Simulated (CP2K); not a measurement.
## BIr under changes of volume

One of the cells (10.240 Å³/atom); the others are scaled copies at fixed shape and fractional positions:

```
B Ir
1.0
     2.73593    0.00000    0.00000
     0.00000    2.73593    0.00000
     0.00000    0.00000    2.73593
B Ir
1 1
Direct
  0.50000 0.50000 0.50000
  0.00000 0.00000 0.00000
```

The cell was built by a generator and needn't be a form met in nature.

```yaml
Program: CP2K 2026.2
Functional: PBE
Potentials_or_basis: POTENTIAL_UZH B GTH-PBE-q3, Ir GTH-PBE-q17; TZVP-MOLOPT-PBE-GTH basis
Density_cutoff: 6123 eV
k_mesh: 10 × 10 × 10
Occupations: fermi-dirac, width 0.05 eV
Spin: no spin polarisation
```

| volume (Å³/atom) | energy over the lowest point (meV/atom) | pressure (GPa) |
| --- | --- | --- |
| 9.625 | 38.74 | 22.8 |
| 9.830 | 15.39 | 13.9 |
| 10.035 | 2.86 | 5.9 |
| 10.240 | 0.00 | -1.3 |
| 10.444 | 5.74 | -7.7 |
| 10.649 | ? | ? |
| 10.854 | 39.57 | -18.5 |

**Question.** What does the run at 10.649 Å³/atom give?

**Answer.** Energy over the lowest point 19.22 meV/atom; pressure -13.4 GPa.

Worked out: A Birch-Murnaghan fit of order 3 (a polynomial in V^(-2/3)) to the other rows has its minimum at 10.20 Å³/atom with B0 = V·E''(V) = 343 GPa and B' = 4.6. It gives 19.20 meV/atom at 10.649 Å³/atom, against the run's 19.22, and -dE/dV = -13.3 GPa, against -13.4.

Energies are extrapolated to zero smearing.

Caveats: the basis of atomic orbitals isn't converged, which shifts pressures, moduli and gaps.

Cost: 7 timed runs behind this (PBE single point; inputs of 2 atoms) took 66 to 97 s of wall time each (median 88 s), on one thread of Arm Neoverse V2. Launch command: `OMP_NUM_THREADS=1 cp2k.psmp -i bir_eos.inp -o bir_eos.out`. The hosts were shared with other jobs.
